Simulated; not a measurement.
# SnO3: one candidate structure, part 3 of 3

Aim: relax SnO3 from this start, Ni3Sn (D0_19) type (P6_3/mmc, No. 194), and see where it ends.

DFT PBE, scalar-relativistic, plane waves, PAW. Earlier steps stand in the parts before.

**4. Relaxing cell and atoms**

Contents of input.yaml:

```yaml
crystal:
  lattice:
    - [4.4657451997, 0.0, 0.0]
    - [-2.2328725998, 3.8674487898, 0.0]
    - [0.0, 0.0, 5.0582643017]
  atoms:
    - { symbol: Sn, position: [0.3333333333, 0.6666666667, 0.25] }
    - { symbol: Sn, position: [0.6666666667, 0.3333333333, 0.75] }
    - { symbol: O, position: [0.8299492198, 0.6598984396, 0.25] }
    - { symbol: O, position: [0.1700507802, 0.8299492198, 0.75] }
    - { symbol: O, position: [0.3401015604, 0.1700507802, 0.25] }
    - { symbol: O, position: [0.1700507802, 0.3401015604, 0.75] }
    - { symbol: O, position: [0.8299492198, 0.1700507802, 0.25] }
    - { symbol: O, position: [0.6598984396, 0.8299492198, 0.75] }
basis:
  ecutwfc: 420
kpoints:
  mp_grid: { grid: [12, 12, 8] }
hamiltonian:
  xc: pbe
scf:
  occupations: { method: gaussian, width: 0.02 }
output:
  forces: true
  stress: true
  eigenvalues: true
relax:
  adjacent_minimum: "off"
  f_tol: 0.01
  max_steps: 80
  cell: { stress_tol: 0.05 }
```

Started as:

```bash
> dft run input.yaml --threads 1 --pin off --max-ram 2560MiB --backend cpu --events-out ev --progress --plain --runs-dir out
```

The log of the run:

```text
Warning: RAYON_NUM_THREADS=1 ignored (pool sized by the plan → 1); use --threads N
Engine: dft, aarch64-unknown-linux-gnu
Pseudopotentials: kind: paw
Pseudopotential: Sn, paw, valence charge 14, recommended cutoff 420 eV (normal), Sn.paw
Pseudopotential: O, paw, valence charge 6, recommended cutoff 420 eV (normal), O.paw
Functional definition: PBE
  parameter kappa = 0.804
  parameter beta = 0.06672455060314922
  exchange = pbe_x(kappa = kappa, mu = beta*pi^2/3)
  correlation = pbe_c(beta = beta)
Crystal: 8 atoms, lattice volume = 87.361 Å³
Basis set: ecut = 420 eV, 1739 PW (Γ), exchange–correlation on 60×60×72 points (8 copies of the dense FFT grid, shifted against one another)
Bands: 40, of which v1, the nominal top of the filled ones, is band 32 counted from 1 (31 counted from 0)
Symmetry: 24 space group operations
Space group: P63/mmc (ITA 194), of the structure as read, at distance tolerance 4.4e-5 Å
k-points: 95 of 1152
Non-local potential: Sn, projectors of the file, l = 0: 2, l = 1: 2, l = 2: 2, l = 3: 2
Non-local potential: O, projectors of the file, l = 0: 2, l = 1: 2, l = 2: 1
PAW form: soft (Blöchl's): semilocal exchange-correlation on the pseudo side does not see the compensation charge
PAW one-centre angular grid: Sn, 590 points (default); XC on 64 Gauss nodes
PAW one-centre angular grid: O, 110 points (default); XC on 64 Gauss nodes
Initial density: superposition of atomic densities (neutral atoms: chi_scale 0, normalization atom), corrected by the library's trained network
Initial wavefunctions: pseudopotential atomic-orbital guess
Functional: x = pbe(κ = 0.804, μ = 0.2195149727645171), c = pbe(β = 0.06672455060314922)
SCF iter   1: F=—  HF=-15437.131208 eV  |F-HF|=—  |Δ(HF+E_count)|=         —  Δρ=2.56e-2  dr2=1.99e-1  ethr=1.77e-3  ⟨swp⟩=7.3  Hψ=16355  notcnv=0
preconditioner: auto → Resta (q_TF=auto, 2.590 Å⁻¹)  ε∞=5.2  [insulator: Δε(μ)=0.525 eV  Ē_g=15.446 eV  σ=0.020 eV  W_gap=1.00  n_scr=22 (ndim 8)  ℏωp=31.8 eV  f_vac=0.002  D(μ)=0.00/eV (n_scr^D=0)  ε∞_Penn≈5.2]
SCF iter   2: F=—  HF=-15437.080158 eV  |F-HF|=—  |Δ(HF+E_count)|=   5.11e-2  Δρ=1.23e-2  dr2=4.98e-2  ethr=3.11e-4  ⟨swp⟩=2.0  Hψ=4996  notcnv=0  defer=220
SCF iter   3: F=—  HF=-15437.062725 eV  |F-HF|=—  |Δ(HF+E_count)|=   1.74e-2  Δρ=9.11e-4  dr2=6.69e-4  ethr=7.77e-5  ⟨swp⟩=2.3  Hψ=6044  notcnv=0  defer=288
SCF iter   4: F=—  HF=-15437.062654 eV  |F-HF|=—  |Δ(HF+E_count)|=   7.12e-5  Δρ=3.74e-4  dr2=8.51e-5  ethr=1.05e-6  ⟨swp⟩=2.3  Hψ=5672  notcnv=0  defer=288
SCF iter   5: F=—  HF=-15437.062587 eV  |F-HF|=—  |Δ(HF+E_count)|=   6.68e-5  Δρ=5.79e-5  dr2=2.43e-6  ethr=1.33e-7  ⟨swp⟩=2.7  Hψ=6632  notcnv=0  defer=288
SCF iter   6: F=—  HF=-15437.062589 eV  |F-HF|=—  |Δ(HF+E_count)|=   1.50e-6  Δρ=1.52e-5  dr2=1.46e-7  ethr=3.79e-9  ⟨swp⟩=2.0  Hψ=5556  notcnv=0  defer=288
SCF iter   7: F=-15437.062589 eV  HF=-15437.062589 eV  |F-HF|=6.92e-9  |Δ(HF+E_count)|=   2.05e-7  Δρ=3.21e-6  dr2=6.62e-9  ethr=1.56e-10  ⟨swp⟩=8.9  Hψ=15494  notcnv=0
SCF 1 converged in 7 iterations: F = -15437.062589 eV  dr2 = 6.62e-9
relax step   1: F+E_penalty+E_count = -15437.06258884 eV  Δ(F+E_penalty+E_count) = +0.000e0 eV  max|allowed force component| = 3.770e-3 eV/Å  Δτ_max = 0.0000 Å  P = +0.188 GPa  Ω = 87.361 Å³  (7 SCF iters, dr2 threshold 1.00e-7 eV, accepted)
Crystal: 8 atoms, lattice volume = 87.717 Å³
Initial density: handed on by an earlier stage of this run
Initial wavefunctions: those handed on with the density
iter 1 solved again at ethr=1.33e-7 eV; its pass at ethr=3.10e-3 eV (dr2=8.54e-5 eV) is discarded
SCF iter   1: F=—  HF=-15437.060554 eV  |F-HF|=—  |Δ(HF+E_count)|=         —  Δρ=4.01e-4  dr2=8.09e-5  ethr=1.33e-7  ⟨swp⟩=3.0  Hψ=19621  notcnv=0
preconditioner: auto → Resta (q_TF=auto, 2.589 Å⁻¹)  ε∞=5.2  [insulator: Δε(μ)=0.407 eV  Ē_g=15.391 eV  σ=0.020 eV  W_gap=1.00  n_scr=22 (ndim 8)  ℏωp=31.7 eV  f_vac=0.002  D(μ)=0.00/eV (n_scr^D=0)  ε∞_Penn≈5.2]
SCF iter   2: F=—  HF=-15437.060454 eV  |F-HF|=—  |Δ(HF+E_count)|=   1.01e-4  Δρ=2.15e-4  dr2=2.39e-5  ethr=1.26e-7  ⟨swp⟩=1.0  Hψ=3800  notcnv=0
SCF iter   3: F=—  HF=-15437.060451 eV  |F-HF|=—  |Δ(HF+E_count)|=   2.78e-6  Δρ=2.77e-5  dr2=5.74e-7  ethr=3.74e-8  ⟨swp⟩=2.9  Hψ=7316  notcnv=0
iter 4 did not close the SCF: its close was put off for the readings that it lacked (scf_convergence_deferred on its scf_iter line)
SCF iter   4: F=-15437.060451 eV  HF=-15437.060451 eV  |F-HF|=4.19e-8  |Δ(HF+E_count)|=   2.62e-7  Δρ=6.81e-6  dr2=3.91e-8  ethr=8.97e-10  ⟨swp⟩=2.5  Hψ=6275  notcnv=0
iter 5 did not close the SCF: its close was put off for the readings that it lacked (scf_convergence_deferred on its scf_iter line)
SCF iter   5: F=-15437.060451 eV  HF=-15437.060451 eV  |F-HF|=2.44e-9  |Δ(HF+E_count)|=   4.76e-8  Δρ=1.54e-6  dr2=2.04e-9  ethr=6.10e-11  ⟨swp⟩=2.0  Hψ=5728  notcnv=0
SCF iter   6: F=-15437.060451 eV  HF=-15437.060451 eV  |F-HF|=1.11e-10  |Δ(HF+E_count)|=   2.86e-9  Δρ=4.19e-7  dr2=1.46e-10  ethr=3.18e-12  ⟨swp⟩=1.0  Hψ=10041  notcnv=0
SCF 2 converged in 6 iterations: F = -15437.060451 eV  dr2 = 1.46e-10
relax step   2: F+E_penalty+E_count = -15437.06045124 eV  Δ(F+E_penalty+E_count) = +2.138e-3 eV  max|allowed force component| = 6.351e-3 eV/Å  Δτ_max = 0.0003 Å  P = -0.113 GPa  Ω = 87.717 Å³  energy of the carried Pulay correction = -2.481e-3 eV  (6 SCF iters, dr2 threshold 3.06e-7 eV, accepted)
Crystal: 8 atoms, lattice volume = 87.690 Å³
iter 1 solved again at ethr=9.42e-9 eV; its pass at ethr=3.10e-3 eV (dr2=6.03e-6 eV) is discarded
SCF iter   1: F=—  HF=-15437.060725 eV  |F-HF|=—  |Δ(HF+E_count)|=         —  Δρ=1.16e-4  dr2=5.41e-6  ethr=9.42e-9  ⟨swp⟩=2.0  Hψ=17183  notcnv=0
preconditioner: auto → Resta (q_TF=auto, 2.589 Å⁻¹)  ε∞=5.2  [insulator: Δε(μ)=0.409 eV  Ē_g=15.395 eV  σ=0.020 eV  W_gap=1.00  n_scr=22 (ndim 8)  ℏωp=31.7 eV  f_vac=0.002  D(μ)=0.00/eV (n_scr^D=0)  ε∞_Penn≈5.2]
SCF iter   2: F=—  HF=-15437.060632 eV  |F-HF|=—  |Δ(HF+E_count)|=   9.21e-5  Δρ=5.13e-5  dr2=9.51e-7  ethr=8.46e-9  ⟨swp⟩=2.7  Hψ=5862  notcnv=0
iter 3 did not close the SCF: its close was put off for the readings that it lacked (scf_convergence_deferred on its scf_iter line)
SCF iter   3: F=-15437.060632 eV  HF=-15437.060632 eV  |F-HF|=2.91e-9  |Δ(HF+E_count)|=   1.48e-7  Δρ=8.55e-6  dr2=3.28e-8  ethr=1.49e-9  ⟨swp⟩=2.0  Hψ=5035  notcnv=0
iter 4 did not close the SCF: its close was put off for the readings that it lacked (scf_convergence_deferred on its scf_iter line)
SCF iter   4: F=-15437.060632 eV  HF=-15437.060632 eV  |F-HF|=4.71e-10  |Δ(HF+E_count)|=  8.55e-11  Δρ=1.16e-6  dr2=7.41e-10  ethr=5.12e-11  ⟨swp⟩=2.3  Hψ=6529  notcnv=0
iter 5 did not close the SCF: its close was put off for the readings that it lacked (scf_convergence_deferred on its scf_iter line)
SCF iter   5: F=-15437.060632 eV  HF=-15437.060632 eV  |F-HF|=1.82e-11  |Δ(HF+E_count)|=  5.37e-10  Δρ=2.13e-7  dr2=4.16e-11  ethr=1.16e-12  ⟨swp⟩=2.4  Hψ=5682  notcnv=0
SCF iter   6: F=-15437.060632 eV  HF=-15437.060632 eV  |F-HF|=7.28e-12  |Δ(HF+E_count)|=  1.82e-11  Δρ=4.68e-8  dr2=2.02e-12  ethr=1.00e-12  ⟨swp⟩=1.0  Hψ=8000  notcnv=0
SCF 3 converged in 6 iterations: F = -15437.060632 eV  dr2 = 2.02e-12
relax step   3: F+E_penalty+E_count = -15437.06063227 eV  Δ(F+E_penalty+E_count) = -1.810e-4 eV  max|allowed force component| = 4.535e-3 eV/Å  Δτ_max = 0.0002 Å  P = -0.042 GPa  Ω = 87.690 Å³  energy of the carried Pulay correction = -2.334e-3 eV  (6 SCF iters, dr2 threshold 6.80e-8 eV, accepted)
[... 12 lines left out ...]
relax step   4: F+E_penalty+E_count = -15437.06060474 eV  Δ(F+E_penalty+E_count) = +2.753e-5 eV  max|allowed force component| = 4.436e-4 eV/Å  Δτ_max = 0.0004 Å  P = +0.004 GPa  Ω = 87.691 Å³  energy of the carried Pulay correction = -2.377e-3 eV  (6 SCF iters, dr2 threshold 1.15e-8 eV, accepted)
[... 15 lines left out ...]
relax step   5: F+E_penalty+E_count = -15437.06306979 eV  Δ(F+E_penalty+E_count) = -2.465e-3 eV  max|allowed force component| = 4.552e-4 eV/Å  Δτ_max = 0.0000 Å  P = +0.048 GPa  Ω = 87.691 Å³  stress off target by 9.61e-2 GPa  SCF on the basis re-selected at this cell (its energy is not comparable with the rows above)  (8 SCF iters)
[... 13 lines left out ...]
relax step   6: F+E_penalty+E_count = -15437.06246106 eV  Δ(F+E_penalty+E_count) = +6.087e-4 eV  max|allowed force component| = 2.715e-4 eV/Å  Δτ_max = 0.0002 Å  P = +0.014 GPa  Ω = 87.779 Å³  energy of the carried Pulay correction = -6.429e-4 eV  (6 SCF iters, dr2 threshold 2.31e-8 eV, accepted)
iter 1 solved again at ethr=1.02e-7 eV; its pass at ethr=3.10e-3 eV (dr2=6.54e-5 eV) is discarded
SCF iter   1: F=—  HF=-15437.063267 eV  |F-HF|=—  |Δ(HF+E_count)|=         —  Δρ=4.40e-5  dr2=6.09e-8  ethr=1.02e-7  ⟨swp⟩=3.4  Hψ=26421  notcnv=0
preconditioner: auto → Resta (q_TF=auto, 2.588 Å⁻¹)  ε∞=5.2  [insulator: Δε(μ)=0.417 eV  Ē_g=15.392 eV  σ=0.020 eV  W_gap=1.00  n_scr=22 (ndim 8)  ℏωp=31.7 eV  f_vac=0.002  D(μ)=0.00/eV (n_scr^D=0)  ε∞_Penn≈5.2]
SCF iter   2: F=—  HF=-15437.063183 eV  |F-HF|=—  |Δ(HF+E_count)|=   8.45e-5  Δρ=2.25e-5  dr2=1.62e-8  ethr=9.51e-11  ⟨swp⟩=2.8  Hψ=7583  notcnv=0
SCF iter   3: F=—  HF=-15437.063186 eV  |F-HF|=—  |Δ(HF+E_count)|=   2.99e-6  Δρ=1.05e-6  dr2=3.99e-10  ethr=2.53e-11  ⟨swp⟩=2.0  Hψ=5884  notcnv=0
iter 4 did not close the SCF: its close was put off for the readings that it lacked (scf_convergence_deferred on its scf_iter line)
SCF iter   4: F=-15437.063186 eV  HF=-15437.063186 eV  |F-HF|=1.40e-10  |Δ(HF+E_count)|=   1.90e-9  Δρ=3.10e-7  dr2=3.67e-11  ethr=1.00e-12  ⟨swp⟩=2.4  Hψ=6927  notcnv=0
iter 5 did not close the SCF: its close was put off for the readings that it lacked (scf_convergence_deferred on its scf_iter line)
SCF iter   5: F=-15437.063186 eV  HF=-15437.063186 eV  |F-HF|=7.28e-12  |Δ(HF+E_count)|=  1.51e-10  Δρ=6.19e-8  dr2=2.05e-12  ethr=1.00e-12  ⟨swp⟩=1.0  Hψ=3800  notcnv=0
iter 6 did not close the SCF: its close was put off for the readings that it lacked (scf_convergence_deferred on its scf_iter line)
SCF iter   6: F=-15437.063186 eV  HF=-15437.063186 eV  |F-HF|=5.46e-12  |Δ(HF+E_count)|=  1.82e-12  Δρ=1.68e-8  dr2=2.09e-13  ethr=1.00e-12  ⟨swp⟩=1.0  Hψ=3800  notcnv=0
iter 7 did not close the SCF: its close was put off for the readings that it lacked (scf_convergence_deferred on its scf_iter line)
SCF iter   7: F=-15437.063186 eV  HF=-15437.063186 eV  |F-HF|=1.82e-12  |Δ(HF+E_count)|=  1.82e-12  Δρ=4.78e-9  dr2=1.39e-14  ethr=1.00e-12  ⟨swp⟩=1.0  Hψ=3800  notcnv=0
SCF iter   8: F=-15437.063186 eV  HF=-15437.063186 eV  |F-HF|=7.28e-12  |Δ(HF+E_count)|=  3.64e-12  Δρ=1.68e-9  dr2=2.43e-15  ethr=1.00e-12  ⟨swp⟩=1.9  Hψ=8248  notcnv=0
SCF 7 converged in 8 iterations: F = -15437.063186 eV  dr2 = 2.43e-15
relax step   7: F+E_penalty+E_count = -15437.06318553 eV  Δ(F+E_penalty+E_count) = -7.245e-4 eV  max|allowed force component| = 2.636e-4 eV/Å  Δτ_max = 0.0000 Å  P = +0.020 GPa  Ω = 87.779 Å³  stress off target by 3.21e-2 GPa  SCF on the basis re-selected at this cell (its energy is not comparable with the rows above)  (8 SCF iters)
basis re-selected at this cell: Δ(F+E_penalty+E_count) = -7.245e-4 eV, ΔP = +0.006 GPa vs the last step (what re-selecting the basis moved, of the pressure what is left beyond the Pulay correction that the steps carried, after the strain that the cell walked since its last selection, with what the two solves' SCF thresholds leave and, on support functions, any second-order correction that the steps lacked; it is no measure of the basis error at this ecutwfc). This SCF's stress stands 3.21e-2 GPa from its target on what of the cell is left free (relax.cell.stress_tol is 5.00e-2 GPa) and its largest allowed force component is 2.64e-4 eV/Å (relax.f_tol is 1.00e-2 eV/Å): within both
SCF converged after 8 iterations
Free energy (F): -15437.063186 eV
Harris-Foulkes:  -15437.063186 eV  (|F-HF|=7.28e-12)
Internal energy: -15437.063186 eV  (E = F + TS)
E sigma→0 (E₀):  -15437.063186 eV
Fermi energy:    9.380613 eV
--- Per-component energies (eV) ---
  E_band       = -129.769704
  E_kinetic    = 1402.960529
  E_local      = -2941.195273  (includes V_loc(G=0)·N_el)
  E_nonlocal   = 228.681705
  E_hartree    = 1429.737336
  E_xc         = -1197.913097
  E_vxc        = -744.959897  (∫ρ·V_xc dr)
  E_paw        = -9225.791564  (= ΣΔE_a)
  E_vpaw       = -934.745004  (= ΣTr[D̂ρ^β])
  E_aug_tail   = 0.013565  (compensation charges beyond the density's cutoff)
  E_ewald      = -5133.556386
  E_smearing   = -0.000000  (= −TS)
  E_closure    = 0.000000  (closes the sum)
  Σ components = -15437.063186   (vs F -15437.063186, Δ=0.00e0)
--- Forces (eV/Å), atoms counted from 1 ---
  atom   1  Sn     0.00000000    -0.00000000     0.00000000
  atom   2  Sn    -0.00000000     0.00000000     0.00000000
  atom   3  O      0.00000000     0.00026359     0.00000000
  atom   4  O     -0.00022828     0.00013180     0.00000000
  atom   5  O     -0.00022828    -0.00013180     0.00000000
  atom   6  O     -0.00000000    -0.00026359     0.00000000
  atom   7  O      0.00022828    -0.00013180     0.00000000
  atom   8  O      0.00022828     0.00013180     0.00000000
  max |Σ_I F_I| component: 5.18e-18 eV/Å
--- Stress (GPa, compression-positive) ---
        0.013458      -0.000000      -0.000000
       -0.000000       0.013458       0.000000
       -0.000000       0.000000       0.032145
  P = ⅓ Tr σ = 0.0197 GPa (0.197 kbar)
--- Band table (eV; the first three rows and the last of 95) ---
  k-point 0: bands = ["-12.1651", "-11.9546", "-11.8147", "-11.8147", "-11.7782", "-11.7782", "-11.7399", "-11.7399", "-11.6752", "-11.6752", "-10.2216", "-8.8698", "-6.5519", "-6.5519", "-6.3415", "-6.3415", "3.1210", "3.1210", "3.1374", "3.3583", "3.5824", "3.7670", "3.7670", "6.7362", "7.4566", "7.5650", "7.5650", "7.6459", "8.6073", "8.6073", "8.6747", "9.0029", "10.4334", "10.4334", "10.5405", "10.5405", "15.1446", "15.5047", "19.5499", "19.5499"]
  k-point 1: bands = ["-12.1568", "-11.9624", "-11.8194", "-11.8194", "-11.7841", "-11.7841", "-11.7317", "-11.7317", "-11.6735", "-11.6735", "-10.1774", "-8.9306", "-6.5422", "-6.5422", "-6.3476", "-6.3476", "3.1260", "3.1260", "3.1916", "3.3794", "3.6334", "3.7226", "3.7226", "6.2632", "7.5072", "7.6306", "7.6306", "8.0680", "8.5968", "8.5968", "8.6862", "8.9900", "10.4381", "10.4381", "10.5369", "10.5369", "15.1423", "15.2394", "19.5606", "19.5606"]
  k-point 2: bands = ["-12.1334", "-11.9845", "-11.8271", "-11.8271", "-11.7982", "-11.7982", "-11.7139", "-11.7139", "-11.6712", "-11.6712", "-10.0492", "-9.0988", "-6.5153", "-6.5153", "-6.3657", "-6.3657", "3.1494", "3.1494", "3.3325", "3.4355", "3.6060", "3.6060", "3.7718", "5.5555", "7.6835", "7.8068", "7.8068", "8.5506", "8.5506", "8.5567", "8.7202", "8.9529", "10.4518", "10.4518", "10.5267", "10.5267", "14.7460", "15.0863", "19.6002", "19.6002"]
  k-point 94: bands = ["-11.8470", "-11.8470", "-11.7238", "-11.7238", "-11.7202", "-11.7202", "-11.7199", "-11.7199", "-11.6883", "-11.6883", "-8.6243", "-8.6243", "-8.1848", "-8.1848", "-7.0430", "-7.0430", "1.6496", "1.6496", "5.6463", "5.6463", "5.7390", "5.7390", "6.8664", "6.8664", "7.0911", "7.0911", "7.1028", "7.1028", "8.0280", "8.0280", "8.3352", "8.3352", "9.6146", "9.6146", "12.4703", "12.4703", "13.4626", "13.4626", "17.7295", "17.7295"]
--- Relaxed structure (5 steps of the walk, 5 accepted, 2 SCFs on fresh bases) ---
  F+E_penalty+E_count = -15437.06318553 eV   max|allowed force component| = 2.636e-4 eV/Å   (the final SCF, on the basis selected at the relaxed cell)
  cell:  # Å, volume = 87.7786 Å³
    - [4.46408792597334, -2.8856903370269688e-11, 0.0]
    - [-2.2320439629616793, 3.8660135486347276, 0.0]
    - [0.0, 0.0, 5.086188616695685]
  atoms:
    - { symbol: Sn, position: [0.3333333333333333, 0.6666666666666669, 0.25] }
    - { symbol: Sn, position: [0.6666666666666667, 0.33333333333333337, 0.75] }
    - { symbol: O, position: [0.8300287945259882, 0.6600575890519764, 0.25] }
    - { symbol: O, position: [0.16997120547401204, 0.8300287945259883, 0.75] }
    - { symbol: O, position: [0.33994241094802385, 0.16997120547401195, 0.25] }
    - { symbol: O, position: [0.16997120547401198, 0.33994241094802397, 0.75] }
    - { symbol: O, position: [0.830028794525988, 0.16997120547401198, 0.25] }
    - { symbol: O, position: [0.6600575890519762, 0.8300287945259883, 0.75] }
```

Run time: 2 min. Hardware: 1 thread of Arm Neoverse V2, shared host; peak memory 0.51 GiB.

Relaxation path:

```csv
step,E - E(step 1) (eV/cell),largest force component (eV/Å),pressure (GPa),volume (Å³)
1,0.0000,0.0038,0.19,87.36
2,0.0021,0.0064,-0.11,87.72
3,0.0020,0.0045,-0.04,87.69
4,0.0020,0.0004,0.00,87.69
5,-0.0005,0.0005,0.05,87.69
6,0.0001,0.0003,0.01,87.78
7,-0.0006,0.0003,0.02,87.78
```

Step 1 is the start. Steps 5, 7 each repeat the geometry before them on a plane-wave basis chosen anew, so the energy can jump there without any move. The walk judges its steps with a correction for the finite basis (Pulay term) that this column leaves out, so accepted steps can climb here and lower ones be refused.

|  | before | after | change |
| --- | --- | --- | --- |
| a (Å) | 4.466 | 4.464 | 0.0 % |
| b (Å) | 4.466 | 4.464 | 0.0 % |
| c (Å) | 5.058 | 5.086 | +0.6 % |
| volume (Å³/atom) | 10.92 | 10.97 | +0.5 % |
| shortest distance (Å) | 2.188 | 2.188 | 0.0 % |
| space group (0.01 Å) | P6_3/mmc | P6_3/mmc | same |

The run keeps the 24 symmetry operations of the start, so it could not have lowered the symmetry.

**5. Results**

The summary covers parts 1 to 3. Changes of volume or cell count from the first structure of part 1.

Formation energies count from the elements, computed with the same settings in runs not shown here.

```
                          quantity                                                                       value
                              cell  a = 4.464 Å, b = 4.464 Å, c = 5.086 Å, α = 90.00°, β = 90.00°, γ = 120.00°
                       space group                                                          P6_3/mmc (No. 194)
                            volume                                                               10.97 Å³/atom
                   gap on the mesh                                                                     0.42 eV
formation energy from the elements                                                              +0.147 eV/atom
```

The space group stayed P6_3/mmc, and from the first guess the volume went from 12.26 to 10.97 Å³/atom. The formation energy of +0.15 eV/atom is positive, so the elements lie lower than this structure; another structure of the compound can lie lower.

These are semilocal Kohn-Sham gaps, which aren't the measured quantity. Such gaps usually fall short of the measured ones.
